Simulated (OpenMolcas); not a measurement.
# O: a chain of runs

We compute a series of 9 runs (ROHF/def2-TZVPP, CASSCF(6,4)/def2-TZVPP, CASPT2(6,4)/def2-TZVPP, CASPT2[IPEA 0](6,4)/def2-TZVPP, SC-NEVPT2(6,4)/def2-TZVPP, PC-NEVPT2(6,4)/def2-TZVPP, MC-PDFT[tPBE](6,4)/def2-TZVPP, MC-PDFT[ftPBE](6,4)/def2-TZVPP, and more) of O. 

The calculation is run with OpenMolcas 26.06.

52 further runs of the same task are left out: 52 set aside as unsound or not needed.

### 1 A single-point energy at ROHF/def2-TZVPP (run 1)

step1.inp

```
&GATEWAY
  BASLIB = $CurrDir
  COORD
  1
  angstrom
  O        0.000000       0.000000       0.000000
  BASIS = def2-TZVPP
  GROUP = NoSym

&SEWARD

&SCF
  UHF
  SPIN = 3
  PRORBITALS = 1 1

&RASSCF
  FILEORB = $Project.UnaOrb
  SPIN = 3
  NACTEL = 2 0 0
  INACTIVE = 3
  RAS2 = 2
  OUTORBITALS = Canonical
  ORBLISTING = Few
```

The basis set def2-TZVPP is read from a file made from the Basis Set Exchange's data (not shown).

The run is started by

```
$ export MOLCAS_MEM=1860
$ pymolcas step1.inp > step1.log
```

The program printed, cut to the lines that bear on the results:

```text
--- Start Module: gateway ---
[...]
--- Stop Module: gateway /rc=_RC_ALL_IS_WELL_ ---
[...]
      Basis functions           31
[...]
--- Start Module: scf ---
[...]
       Convergence after  21 Iterations
[...]
::    Total SCF energy                                -74.8156250913
[...]
      Total spin, S                                     1.0027398021
[...]
--- Stop Module: scf /rc=_RC_ALL_IS_WELL_ ---
[...]
--- Start Module: rasscf ---
[...]
      Number of active orbitals                  2
[...]
      Spin quantum number                      1.0
[...]
      Active orbitals                            2
[...]
      Number of CSFs                             1
[...]
      Number of root(s) required                 1
[...]
      Convergence after  7 iterations
[...]
      printout of CI-coefficients larger than  0.05 for root  1
      energy=     -74.809365
      conf/sym  11     Coeff  Weight
             1  uu   1.00000 1.00000
      Natural orbitals and occupation numbers for root  1
      sym 1:   1.000000   1.000000
      ************************************************************************************************************************
      *                                                    Final results                                                     *
[...]
::    RASSCF root number  1 Total energy:    -74.80936473
[...]
      Total electronic charge=    8.000000
      Total            charge=   -0.000000
[...]
      Dipole Moment (debye):
      Origin of the operator (angstrom)=    0.0000    0.0000    0.0000
                   X=  1.7297E-10               Y=  1.8900E-11               Z= -1.1801E-11           Total=  1.7440E-10
      Quadrupole Moment (debye*angstrom):
[...]
--- Stop Module: rasscf /rc=_RC_ALL_IS_WELL_ ---
[...]
```

Wall time 3.3 s (1 thread of Intel Xeon Platinum 8259CL at 2.50GHz (Skylake/Cascade Lake), shared host); peak memory 0.37 GiB.

### 2 The O atom: the energy at CASSCF(6,4)/def2-TZVPP (run 2)

step2.inp

```
&GATEWAY
  BasLib=$CurrDir
  Coord
  1
  angstrom
  O        0.000000       0.000000       0.000000
  Basis=def2-TZVPP
  Group=NoSym

&SEWARD

&RASSCF
  FileOrb=$CurrDir/step1.RasOrb
  Spin=3
  Nactel=6 0 0
  Inactive=1
  Ras2=4
  OrbListing=Few
  OrbAppear=Compact
```

The basis set def2-TZVPP is read from a file made from the Basis Set Exchange's data (not shown).

Run the same way, it converges to -74.80936 Eh (log not shown).

Runs 3 to 4 aren't shown in full; the table further down has their settings and results.

### 3 The O atom: a single-point energy at SC-NEVPT2(6,4)/def2-TZVPP (run 5)

step5.inp

```
&GATEWAY
 BasLib=$CurrDir
 Coord
 1
 angstrom
 O        0.000000       0.000000       0.000000
 Basis=def2-TZVPP
 Group=NoSym

&SEWARD

&RASSCF
 FileOrb=$CurrDir/step2.RasOrb
 Spin=3
 Nactel=6 0 0
 Inactive=1
 Ras2=4
 OrbListing=Few
 OrbAppear=Compact

&CASPT2
 SC-NEVPT2
 Frozen=1
```

The basis set def2-TZVPP is read from a file made from the Basis Set Exchange's data (not shown).

The run is started by

```
$ export MOLCAS_MEM=1860
$ pymolcas step5.inp > step5.log
```

The program printed, cut to the lines that bear on the results:

```text
--- Start Module: gateway ---
[...]
--- Stop Module: gateway /rc=_RC_ALL_IS_WELL_ ---
[...]
      Basis functions           31
[...]
--- Start Module: rasscf ---
[...]
      Number of active orbitals                  4
[...]
      Spin quantum number                      1.0
[...]
      Active orbitals                            4
[...]
      Number of CSFs                             6
[...]
      Number of root(s) required                 1
[...]
 ###    WARNING: Problems in orbital optimization.                           ###
 ###############################################################################
  Warning: In symmetry  1, orbital p=   2 has diagonal density matrix element D(p,p) close to two. (2 - D(p,p))=  0.000000E+00
[...]
 ###    WARNING: Problems in orbital optimization.                           ###
 ###############################################################################
  Warning: In symmetry  1, orbital p=   2 has diagonal density matrix element D(p,p) close to two. (2 - D(p,p))= -8.881784E-16
[...]
      Convergence after  4 iterations
[...]
      printout of CI-coefficients larger than  0.05 for root  1
      energy=     -74.809365
      conf/sym  1111     Coeff  Weight
             1  22uu   1.00000 1.00000
      Natural orbitals and occupation numbers for root  1
      sym 1:   2.000000   2.000000   1.000000   1.000000
      ************************************************************************************************************************
      *                                                    Final results                                                     *
[...]
::    RASSCF root number  1 Total energy:    -74.80936473
[...]
      Total electronic charge=    8.000000
      Total            charge=   -0.000000
[...]
      Dipole Moment (debye):
      Origin of the operator (angstrom)=    0.0000    0.0000    0.0000
                   X=  1.9287E-12               Y= -4.2116E-13               Z= -9.4434E-14           Total=  1.9764E-12
      Quadrupole Moment (debye*angstrom):
[...]
--- Stop Module: rasscf /rc=_RC_ALL_IS_WELL_ ---
--- Start Module: caspt2 ---
[...]
      E2 (Variational):          -0.1375693803
[...]
      E2 (Variational):          -0.1372911219
      Total energy:             -74.9466558546
[...]
      Reference weight:           0.97429
[...]
::    SC-NEVPT2 Root  1     Total energy:    -74.94665585
[...]
--- Stop Module: caspt2 /rc=_RC_ALL_IS_WELL_ ---
[...]
```

It took 2.6 s on 1 thread of Intel Xeon Platinum 8259CL at 2.50GHz (Skylake/Cascade Lake), shared host; peak memory 0.37 GiB.

Runs 6 to 8 aren't shown in full; the table further down has their settings and results.

### 4 The O atom: a single-point energy at MRCI(6,4)/def2-TZVPP (run 9)

step9.input

```
&gateway
 baslib=$CurrDir
 coord
 1
 angstrom
 O        0.000000       0.000000       0.000000
 basis=def2-TZVPP
 group=NoSym

&seward

&rasscf
 fileorb=$CurrDir/step2.RasOrb
 spin=3
 nactel=6 0 0
 inactive=1
 ras2=4
 orblisting=Few
 orbappear=Compact

&motra
 lumorb
 frozen=1

&guga
 electrons=6
 spin=3
 inactive=0
 active=4
 ciall=1

&mrci
 sdci
```

The basis set def2-TZVPP is read from a file made from the Basis Set Exchange's data (not shown).

Run the same way, it converges to -74.97158 Eh (log not shown).

### 5 The series

```csv
run,level,active rule,inactive,energy (Eh),dipole moment (D) of the reference,wall time
1,ROHF/def2-TZVPP,–,–,-74.809365,0.00,3.3 s
2,"CASSCF(6,4)/def2-TZVPP",full valence,1,-74.809365,0.00,2.1 s
3,"CASPT2(6,4)/def2-TZVPP",full valence,1,-74.961945,0.00,2.2 s
4,"CASPT2[IPEA 0](6,4)/def2-TZVPP",full valence,1,-74.967023,0.00,2.3 s
5,"SC-NEVPT2(6,4)/def2-TZVPP",full valence,1,-74.946656,0.00,2.6 s
6,"PC-NEVPT2(6,4)/def2-TZVPP",full valence,1,-74.946934,0.00,2.3 s
7,"MC-PDFT[tPBE](6,4)/def2-TZVPP",full valence,1,-74.994444,0.00,2.5 s
8,"MC-PDFT[ftPBE](6,4)/def2-TZVPP",full valence,1,-75.018547,0.00,2.5 s
9,"MRCI(6,4)/def2-TZVPP",full valence,1,-74.971581,0.00,2.5 s
```

### 6 What came out

| quantity | value |
| --- | --- |
| O atom, run 9: total energy | -74.97158 Eh |
| O atom, run 9: dipole moment (CASSCF density) | 0.00 D |

In words: Below the ROHF energy at the same shape and in the same basis (def2-TZVPP): CASSCF(6,4) +0.0 mEh; CASPT2(6,4) -152.6 mEh; CASPT2[IPEA 0](6,4) -157.7 mEh; SC-NEVPT2(6,4) -137.3 mEh; PC-NEVPT2(6,4) -137.6 mEh; MRCI(6,4) -162.2 mEh. Active-space methods hold only the correlation inside their space unless a perturbation or CI step follows. All runs together took 22 s, the longest 3.3 s.
